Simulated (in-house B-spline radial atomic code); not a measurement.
**Sg⁴⁸⁺: excited configurations in jj coupling**

Wanted: excitation energies of Sg⁴⁸⁺ as differences of total energies (ΔSCF).

Method: Dirac-Hartree-Fock, average of configuration, Fermi nucleus, basis-set limit. Code: in-house B-spline radial atomic code version 1.

## 1. Starting point

```
element       : seaborgium (Z = 106)
charge        : +48
electrons     : 58
configuration : 1s2 2s2 2p6 3s2 3p6 3d10 4s2 4p6 4d10 4f-6 4f+6
Hamiltonian   : Dirac-Coulomb
nucleus       : Fermi, rms radius 5.967 fm
```

In configurations, a minus sign after the shell means j = l − 1/2 and a plus sign j = l + 1/2; the count of electrons follows.

The configuration is taken from the isoelectronic series, and need not be the lowest at this charge.

Settings, as recorded:

```ini
Z = 106
electrons = 58.0
configuration = 1s2 2s2 2p6 3s2 3p6 3d10 4s2 4p6 4d10 4f-6 4f+6
hamiltonian = dirac
method = hf
spin_polarised = False
nucleus = fermi
rms_radius = 5.966643181944908
mass_number = 269
atomic_mass = 269.128495
speed_of_light = 137.035999084
```

The reference is known from an earlier run: -39339.816262 hartree in all. Up to eight levels, counted from the top:

| orbital | occupation | energy (eV) | <r> (bohr) |
| --- | --- | --- | --- |
| 3d5/2 | 6 | -7293.39 | 0.1178 |
| 4s1/2 | 2 | -4318.47 | 0.2486 |
| 4p1/2 | 2 | -4098.51 | 0.2443 |
| 4p3/2 | 4 | -3525.18 | 0.2803 |
| 4d3/2 | 4 | -3185.88 | 0.2706 |
| 4d5/2 | 6 | -3079.22 | 0.2806 |
| 4f5/2 | 6 | -2646.46 | 0.2570 |
| 4f7/2 | 6 | -2614.44 | 0.2616 |

## 2. Configuration 1s2 2s2 2p6 3s2 3p6 3d10 4s2 4p6 4d-4 4d+5 4f-4 4f+8 7f-1

Settings: those of step 1 with these lines changed.

```diff
@@ -2,3 +2,3 @@
 electrons = 58.0
-configuration = 1s2 2s2 2p6 3s2 3p6 3d10 4s2 4p6 4d10 4f-6 4f+6
+configuration = 1s2 2s2 2p6 3s2 3p6 3d10 4s2 4p6 4d-4 4d+5 4f-4 4f+8 7f-1
 hamiltonian = dirac
```

From the run's result record (rounded, not every field):

```text
status: converged
scf [iteration, energy, orbital gradient]:
  - [1, -39044.570213, 8.29]
  - [2, -39236.8927418, 2.28]
  - [3, -39249.8342431, 0.827]
  - [4, -39251.6304433, 0.303]
  - [5, -39251.8867688, 0.0792]
  - [6, -39251.9081777, 0.00211]
  - [7, -39251.9081873, 2.26e-05]
  - [8, -39251.9081873, 5.5e-07]
energy [hartree]: {"total": -39251.9081873, "kinetic": 53291.6817179, "nuclear": -101527.613589, "coulomb": 9502.3764793, "exact_exchange": -518.352795922}
breit [hartree]: {"gaunt": 69.97829, "retardation": -7.133578, "frequency_dependence": -1.971575}
qed [hartree]: {"self_energy": 64.85872, "uehling": -20.72712, "wichmann_kroll": 1.264063}
recoil [hartree]: 0.04215266
total_with_corrections [hartree]: -39145.5972338
orbitals [hartree, bohr; first row names the columns]:
  - ["name", "occ", "eps", "<r>"]
  - ["1s1/2", 2.0, -6181.1904, 0.010877]
  - ["2s1/2", 2.0, -1292.0246, 0.044667]
  - ["2p1/2", 2.0, -1254.8701, 0.035268]
  - ["2p3/2", 4.0, -961.31299, 0.047553]
  - ["3s1/2", 2.0, -398.02524, 0.11713]
  - ["3p1/2", 2.0, -380.80248, 0.10894]
  - ["3p3/2", 4.0, -309.71342, 0.13049]
  - ["3d3/2", 4.0, -283.49822, 0.11158]
  - ["3d5/2", 6.0, -270.70749, 0.11786]
  - ["4s1/2", 2.0, -160.66888, 0.24799]
  - ["4p1/2", 2.0, -152.48131, 0.24371]
  - ["4p3/2", 4.0, -131.37627, 0.27931]
  - ["4d3/2", 4.0, -118.71684, 0.26962]
  - ["4d5/2", 5.0, -115.26456, 0.279]
  - ["4f5/2", 4.0, -99.164214, 0.25551]
  - ["4f7/2", 8.0, -98.072921, 0.25982]
  - ["7f5/2", 1.0, -27.479508, 1.2165]
sum_r [bohr^k]: {"-1": 958.3145, "1": 11.39057, "2": 4.308305}
energy_minus_base [hartree]: 87.9080745
energy_minus_base_with_corrections [hartree]: 87.7670257
```

Wall time 0.79 s (1 thread, shared host).

energy_minus_base is the energy less that of the reference run.

## 3. Configuration 1s2 2s2 2p6 3s2 3p6 3d10 4s2 4p6 4d10 4f-5 4f+7

Settings: those of step 2 with these lines changed.

```diff
@@ -2,3 +2,3 @@
 electrons = 58.0
-configuration = 1s2 2s2 2p6 3s2 3p6 3d10 4s2 4p6 4d-4 4d+5 4f-4 4f+8 7f-1
+configuration = 1s2 2s2 2p6 3s2 3p6 3d10 4s2 4p6 4d10 4f-5 4f+7
 hamiltonian = dirac
```

From the record:

```text
status: converged
scf [iteration, energy, orbital gradient]:
  - [1, -39135.3130889, 8.2]
  - [2, -39322.9177828, 2.17]
  - [3, -39336.5819314, 0.806]
  - [4, -39338.434833, 0.298]
  - [5, -39338.6901171, 0.0766]
  - [6, -39338.7130339, 0.00203]
  - [7, -39338.7130427, 2.97e-05]
  - [8, -39338.7130427, 6.3e-07]
energy [hartree]: {"total": -39338.7130427, "kinetic": 53378.686998, "nuclear": -101829.79488, "coulomb": 9637.15335956, "exact_exchange": -524.758520701}
breit [hartree]: {"gaunt": 70.11799, "retardation": -7.153637, "frequency_dependence": -1.972065}
qed [hartree]: {"self_energy": 64.85266, "uehling": -20.72422, "wichmann_kroll": 1.263887}
recoil [hartree]: 0.04215539
total_with_corrections [hartree]: -39232.2862763
orbitals [hartree, bohr; first row names the columns]:
  - ["name", "occ", "eps", "<r>"]
  - ["1s1/2", 2.0, -6178.3055, 0.010877]
  - ["2s1/2", 2.0, -1289.1944, 0.044671]
  - ["2p1/2", 2.0, -1251.9922, 0.035271]
  - ["2p3/2", 4.0, -958.51909, 0.04756]
  - ["3s1/2", 2.0, -395.52419, 0.11718]
  - ["3p1/2", 2.0, -378.31243, 0.10901]
  - ["3p3/2", 4.0, -307.23099, 0.13058]
  - ["3d3/2", 4.0, -281.05587, 0.11172]
  - ["3d5/2", 6.0, -268.16356, 0.11779]
  - ["4s1/2", 2.0, -158.72294, 0.24858]
  - ["4p1/2", 2.0, -150.54489, 0.24433]
  - ["4p3/2", 4.0, -129.6036, 0.28024]
  - ["4d3/2", 4.0, -116.93528, 0.27067]
  - ["4d5/2", 6.0, -113.2798, 0.2805]
  - ["4f5/2", 5.0, -97.215873, 0.25705]
  - ["4f7/2", 7.0, -96.143765, 0.26155]
sum_r [bohr^k]: {"-1": 961.1652, "1": 10.48871, "2": 2.747303}
energy_minus_base [hartree]: 1.10321911
energy_minus_base_with_corrections [hartree]: 1.07798324
```

It took 0.67 s on 1 thread, shared host.

## 4. Run with 1s2 2s2 2p6 3s2 3p6 3d10 4s2 4p6 4d10 4f-4 4f+8

Settings: those of step 3 with these lines changed.

```diff
@@ -2,3 +2,3 @@
 electrons = 58.0
-configuration = 1s2 2s2 2p6 3s2 3p6 3d10 4s2 4p6 4d10 4f-5 4f+7
+configuration = 1s2 2s2 2p6 3s2 3p6 3d10 4s2 4p6 4d10 4f-4 4f+8
 hamiltonian = dirac
```

From the record:

```text
status: converged
scf [iteration, energy, orbital gradient]:
  - [1, -39134.4676467, 8.21]
  - [2, -39322.0419532, 2.3]
  - [3, -39335.5951811, 0.822]
  - [4, -39337.4366614, 0.298]
  - [5, -39337.6912423, 0.0806]
  - [6, -39337.7139272, 0.00199]
  - [7, -39337.7139357, 2.26e-05]
  - [8, -39337.7139357, 5.1e-07]
energy [hartree]: {"total": -39337.7139357, "kinetic": 53375.724288, "nuclear": -101823.700748, "coulomb": 9635.72810752, "exact_exchange": -525.465583424}
breit [hartree]: {"gaunt": 70.09746, "retardation": -7.153631, "frequency_dependence": -1.972675}
qed [hartree]: {"self_energy": 64.85656, "uehling": -20.72435, "wichmann_kroll": 1.263895}
recoil [hartree]: 0.0421582
total_with_corrections [hartree]: -39231.3045162
orbitals [hartree, bohr; first row names the columns]:
  - ["name", "occ", "eps", "<r>"]
  - ["1s1/2", 2.0, -6178.3646, 0.010877]
  - ["2s1/2", 2.0, -1289.2561, 0.044671]
  - ["2p1/2", 2.0, -1252.0518, 0.035271]
  - ["2p3/2", 4.0, -958.5831, 0.04756]
  - ["3s1/2", 2.0, -395.57513, 0.11718]
  - ["3p1/2", 2.0, -378.30849, 0.10899]
  - ["3p3/2", 4.0, -307.31685, 0.13059]
  - ["3d3/2", 4.0, -280.99095, 0.11167]
  - ["3d5/2", 6.0, -268.29826, 0.11782]
  - ["4s1/2", 2.0, -158.74393, 0.24856]
  - ["4p1/2", 2.0, -150.4713, 0.24433]
  - ["4p3/2", 4.0, -129.65838, 0.28019]
  - ["4d3/2", 4.0, -116.79079, 0.27076]
  - ["4d5/2", 6.0, -113.39949, 0.28037]
  - ["4f5/2", 4.0, -97.175041, 0.25705]
  - ["4f7/2", 8.0, -96.207713, 0.26145]
sum_r [bohr^k]: {"-1": 961.1077, "1": 10.49169, "2": 2.748906}
energy_minus_base [hartree]: 2.10232612
energy_minus_base_with_corrections [hartree]: 2.05974333
```

Run time: 0.67 s. Hardware: 1 thread, shared host.

## 5. Energies above the reference

| net move | configuration | energy above the reference (eV) | with Breit, QED, recoil (eV) | largest <r> (bohr) |
| --- | --- | --- | --- | --- |
| 4f5/2 → 4f7/2 | 1s2 2s2 2p6 3s2 3p6 3d10 4s2 4p6 4d10 4f-5 4f+7 | 30.020 | 29.333 | 0.281 |
| 2×4f5/2 → 2×4f7/2 | 1s2 2s2 2p6 3s2 3p6 3d10 4s2 4p6 4d10 4f-4 4f+8 | 57.207 | 56.048 | 0.280 |
| 4d5/2, 2×4f5/2 → 2×4f7/2, 7f5/2 | 1s2 2s2 2p6 3s2 3p6 3d10 4s2 4p6 4d-4 4d+5 4f-4 4f+8 7f-1 | 2392.10 | 2388.26 | 1.22 |

The lowest of them is 4f5/2 → 4f7/2 at 30.020 eV and the highest 4d5/2, 2×4f5/2 → 2×4f7/2, 7f5/2 at 2392.10 eV. Two partly filled shells share a symmetry and can mix in the average, which may lower the energy, for: 4d5/2, 2×4f5/2 → 2×4f7/2, 7f5/2. These are averages over configurations, without correlation, not spectroscopic levels.
